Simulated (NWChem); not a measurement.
# C4H9O, doublet; SMILES CCCC[O]

```xyz
14

C     -0.1968    -2.3526     0.1701
C     -0.3582    -0.9198    -0.3350
C      0.7060     0.0444     0.1949
C      0.4337     1.5017    -0.2025
O     -0.7510     2.0244     0.1656
H      0.7836    -2.7811    -0.1269
H     -0.2524    -2.3969     1.2780
H     -0.9870    -3.0190    -0.2306
H     -1.3519    -0.5162    -0.0436
H     -0.3404    -0.9074    -1.4483
H      0.7379    -0.0080     1.3060
H      1.7189    -0.2474    -0.1616
H      1.2833     2.1872     0.0920
H      0.4776     1.6057    -1.3331
```
Atoms are numbered in this order, from 1.

Results from NWChem. Pople sets run with spherical d functions. Spin-unrestricted. Geometry: optimised at PBE-D3(BJ)/def2-SVP, spin-unrestricted. No stability test was run on the SCF state. Vzz is the largest principal value of the second derivative of the potential at the nucleus (NWChem prints the opposite sign); η is the asymmetry. Non-relativistic.

```
level          Vzz O5 (a.u.)  η O5
-------------  -------------  ----
PBE0/6-31G*           -2.332  0.53
PBE0/def2-SVP         -2.373  0.54
UHF/def2-SVP          -2.529  0.63
UHF/def2-TZVP     (withheld)  0.65
```

### Question
Some entries are withheld; supply them.

### Answer

- UHF/def2-TZVP, Vzz O5 (a.u.): -2.599
